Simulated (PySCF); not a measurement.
**One shape, several levels: SiH4S2O (SMILES O[SiH2]SS)**

Wanted: a comparison of 6 runs (HF/STO-3G, HF/3-21G, HF/def2-SVP, M06-2X/STO-3G, B3LYP/6-31G*, PBE0/def2-SVP) of SiH4S2O. Input form: a Python script.

The results are computed with PySCF 2.14.0.

### Step 1. The molecule

The species is SiH4S2O (8 atoms), meant as a singlet with charge 0. As SMILES, `O[SiH2]SS`. Geometry: relaxed at PBE0-D4/def2-TZVP. This is one conformer, not always the lowest.

Bond lengths: O1–Si2 1.637 Å, Si2–S3 2.146 Å, S3–S4 2.068 Å, O1–H5 0.960 Å, Si2–H6 1.484 Å, Si2–H7 1.480 Å, S4–H8 1.347 Å. Angles: O1–Si2–S3 112.9°, Si2–S3–S4 95.0°, O1–Si2–H6 111.0°, O1–Si2–H7 107.0°, S3–Si2–H6 106.9°, S3–Si2–H7 106.6°, Si2–O1–H5 116.1°, S3–S4–H8 98.4°, H6–Si2–H7 112.3°.

### Step 2. Energy and forces at HF/STO-3G (run 1)

calc.py

```python
# O[SiH2]SS
from pyscf import gto

mol = gto.M(
    atom='''
O    0.267700   1.142800  -1.342000
Si   0.928500   0.284000  -0.115400
S    0.155000  -1.713700   0.018200
S   -1.811500  -1.128300   0.276200
H   -0.681500   1.279900  -1.299000
H    0.669200   0.936800   1.192300
H    2.374700   0.159000  -0.404700
H   -1.810000  -1.017500   1.618400
''',
    charge=0,
    verbose=4,
    max_memory=1860,
    basis='sto-3g',
)

hf = mol.RHF()
hf.conv_tol = 1e-10
hf.kernel()
if not hf.converged:
    hf = hf.newton().run(hf.mo_coeff, hf.mo_occ)

etot = hf.e_tot
print(f'total energy: {etot:.8f} hartree')
grad = hf.nuc_grad_method().kernel()
hf.analyze()
```

Command:

```console
$ OMP_NUM_THREADS=1 python calc.py
```

Standard output:

```text
PySCF version 2.14.0

[... 63 lines left out ...]
total energy: -1148.14499675 hartree
[... 17 lines left out ...]
DFT Exchange-Correlation Energy =      -80.812662839988889
[... 7 lines left out ...]
MO #6   energy= -8.61822661605262  occ= 2
[... 5 lines left out ...]
MO #12  energy= -6.24430974359925  occ= 2
[... 5 lines left out ...]
MO #18  energy= -0.964466944058083 occ= 2
[... 5 lines left out ...]
MO #24  energy= -0.444903649960085 occ= 2
[... 5 lines left out ...]
MO #30  energy= 0.332117313532302  occ= 0
[... 5 lines left out ...]
MO #36  energy= 0.738470147717274  occ= 0
[... 47 lines left out ...]
Dipole moment(X, Y, Z, Debye): -0.17992,  0.83473,  1.44278
```

Wall time 2 s (1 thread of Intel Xeon at 2.70GHz, shared host); peak memory 0.12 GiB.

### Step 3. Energy and forces at HF/3-21G (run 2)

job.py

```python
import pyscf.grad
from pyscf import gto

molecule = gto.M(
    atom='''
O      0.267700     1.142800    -1.342000
Si     0.928500     0.284000    -0.115400
S      0.155000    -1.713700     0.018200
S     -1.811500    -1.128300     0.276200
H     -0.681500     1.279900    -1.299000
H      0.669200     0.936800     1.192300
H      2.374700     0.159000    -0.404700
H     -1.810000    -1.017500     1.618400
''',
    max_memory=1860,
    charge=0,
    basis='3-21g',
    verbose=4,
)

mf = molecule.RHF()
mf.conv_tol = 1e-10
mf.kernel()
if not mf.converged:
    mf = mf.newton().run(mf.mo_coeff, mf.mo_occ)

energy = mf.e_tot
print('E = %.10f Eh' % energy)
grad = mf.Gradients().kernel()
mf.analyze()
```

Command:

```console
$ OMP_NUM_THREADS=1 python job.py
```

Standard output:

```text
PySCF version 2.14.0

[... 83 lines left out ...]
DFT Exchange-Correlation Energy =      -80.092044871733037
[... 9 lines left out ...]
MO #8   energy= -6.63516111861144  occ= 2
[... 7 lines left out ...]
MO #16  energy= -4.27873419101458  occ= 2
[... 7 lines left out ...]
MO #24  energy= -0.561043895823748 occ= 2
[... 7 lines left out ...]
MO #32  energy= 0.163000949333689  occ= 0
[... 7 lines left out ...]
MO #40  energy= 0.612646531472864  occ= 0
[... 7 lines left out ...]
MO #48  energy= 0.932996456520659  occ= 0
[... 7 lines left out ...]
MO #56  energy= 3.12684534347077   occ= 0
[... 67 lines left out ...]
Dipole moment(X, Y, Z, Debye): -0.50642,  1.88135,  2.20643
```

It took 2.1 s on 1 thread of Intel Xeon at 2.70GHz, shared host; peak memory 0.13 GiB.

Run 3 isn't shown in full; the table further down has it.

### Step 4. Energy and forces at M06-2X/STO-3G (run 4)

calc.py

```python
# O[SiH2]SS
from pyscf import gto, dft

system = gto.Mole()
system.atom = [
    ('O', (0.267700, 1.142800, -1.342000)),
    ('Si', (0.928500, 0.284000, -0.115400)),
    ('S', (0.155000, -1.713700, 0.018200)),
    ('S', (-1.811500, -1.128300, 0.276200)),
    ('H', (-0.681500, 1.279900, -1.299000)),
    ('H', (0.669200, 0.936800, 1.192300)),
    ('H', (2.374700, 0.159000, -0.404700)),
    ('H', (-1.810000, -1.017500, 1.618400)),
]
system.max_memory = 1860
system.verbose = 4
system.basis = 'sto-3g'
system.build()

myscf = dft.RKS(system)
myscf.xc = 'm06-2x'
myscf.conv_tol = 1e-10
myscf.grids.level = 5
myscf.kernel()
if not myscf.converged:
    myscf = myscf.newton().run(myscf.mo_coeff, myscf.mo_occ)

etot = myscf.e_tot
print('E = %.10f Eh' % etot)
grad = myscf.nuc_grad_method().kernel()
myscf.analyze()
```

Command:

```console
$ OMP_NUM_THREADS=1 python calc.py
```

Standard output:

```text
PySCF version 2.14.0

[... 77 lines left out ...]
converged SCF energy = -1150.31289384587
[... 19 lines left out ...]
DFT Exchange-Correlation Energy =      -82.909887362947160
[... 7 lines left out ...]
MO #6   energy= -7.91896659608438  occ= 2
[... 5 lines left out ...]
MO #12  energy= -5.76878198679428  occ= 2
[... 5 lines left out ...]
MO #18  energy= -0.808647644503978 occ= 2
[... 5 lines left out ...]
MO #24  energy= -0.348865809298331 occ= 2
[... 5 lines left out ...]
MO #30  energy= 0.196284568578383  occ= 0
[... 5 lines left out ...]
MO #36  energy= 0.53547493427238   occ= 0
[... 47 lines left out ...]
Dipole moment(X, Y, Z, Debye): -0.34164,  0.89846,  1.18995
```

It took 19 s on 1 thread of Intel Xeon at 2.70GHz, shared host; peak memory 0.42 GiB.

Run 5 isn't shown in full; the table further down has it.

### Step 5. Energy and gradient at PBE0/def2-SVP (run 6)

job.py

```python
import pyscf.grad
from pyscf import gto, dft

mol = gto.M(
    atom='''
O        0.267700       1.142800      -1.342000
Si       0.928500       0.284000      -0.115400
S        0.155000      -1.713700       0.018200
S       -1.811500      -1.128300       0.276200
H       -0.681500       1.279900      -1.299000
H        0.669200       0.936800       1.192300
H        2.374700       0.159000      -0.404700
H       -1.810000      -1.017500       1.618400
''',
    max_memory=1860,
    verbose=4,
    spin=0,
    basis='def2-svp',
)

calc0 = dft.RKS(mol)
calc0.xc = 'pbe0'
calc0.conv_tol = 1e-10
calc0.grids.level = 5
calc0.kernel()
if not calc0.converged:
    calc0 = calc0.newton().run(calc0.mo_coeff, calc0.mo_occ)

etot = calc0.e_tot
print('Final energy', etot)
grad = calc0.Gradients().kernel()
calc0.analyze()
```

Command:

```console
$ OMP_NUM_THREADS=1 python job.py
```

Standard output:

```text
PySCF version 2.14.0

[... 103 lines left out ...]
MO #4   energy= -19.2197720367096  occ= 2
[... 11 lines left out ...]
MO #16  energy= -3.70723723679219  occ= 2
[... 11 lines left out ...]
MO #28  energy= -0.278843488725753 occ= 2
[... 11 lines left out ...]
MO #40  energy= 0.35732480654502   occ= 0
[... 11 lines left out ...]
MO #52  energy= 0.636018878873737  occ= 0
[... 11 lines left out ...]
MO #64  energy= 0.964541167670488  occ= 0
[... 11 lines left out ...]
MO #76  energy= 1.59752845132393   occ= 0
[... 11 lines left out ...]
MO #88  energy= 3.70385896483006   occ= 0
[... 99 lines left out ...]
Dipole moment(X, Y, Z, Debye): -0.97418,  0.93644,  1.46383
```

Run time: 29 s. Hardware: 1 thread of Intel Xeon at 2.70GHz, shared host; peak memory 0.86 GiB.

### Step 6. Overview of the runs

| run | level | integration grid | energy (Eh) | dipole moment (D) | HOMO energy (eV) | LUMO energy (eV) | wall time |
| --- | --- | --- | --- | --- | --- | --- | --- |
| 1 | HF/STO-3G | – | -1148.144997 | 1.68 | -6.88 | 9.04 | 2 s |
| 2 | HF/3-21G | – | -1155.310717 | 2.94 | -10.57 | 2.11 | 2.1 s |
| 3 | HF/def2-SVP | – | -1160.844965 | 2.13 | -10.20 | 2.98 | 6.3 s |
| 4 | M06-2X/STO-3G | 5 | -1150.312894 | 1.53 | -4.83 | 5.34 | 19 s |
| 5 | B3LYP/6-31G* (spherical functions) | 5 | -1163.545778 | 2.03 | -7.15 | -1.45 | 33 s |
| 6 | PBE0/def2-SVP | 5 | -1162.682667 | 1.99 | -7.36 | -1.03 | 29 s |

### Step 7. What came out

```
                       quantity           value
            run 6: total energy  -1162.68267 Eh
           run 6: dipole moment          1.99 D
             run 6: HOMO energy        -7.36 eV
             run 6: LUMO energy        -1.03 eV
           run 6: HOMO–LUMO gap         6.33 eV
run 6: largest force on an atom      0.559 eV/Å
```

**Reading.** The dipole moment (its size) runs from 1.53 D (M06-2X/STO-3G) to 2.94 D (HF/3-21G). The two ends differ in method and basis. The HOMO–LUMO gap runs from 5.70 eV (B3LYP/6-31G*) to 15.92 eV (HF/STO-3G). Totals of different functionals can't be ranked against each other. In runs 1, 4 the basis is minimal, so the values are rough. All runs together took 92 s, the longest 33 s.
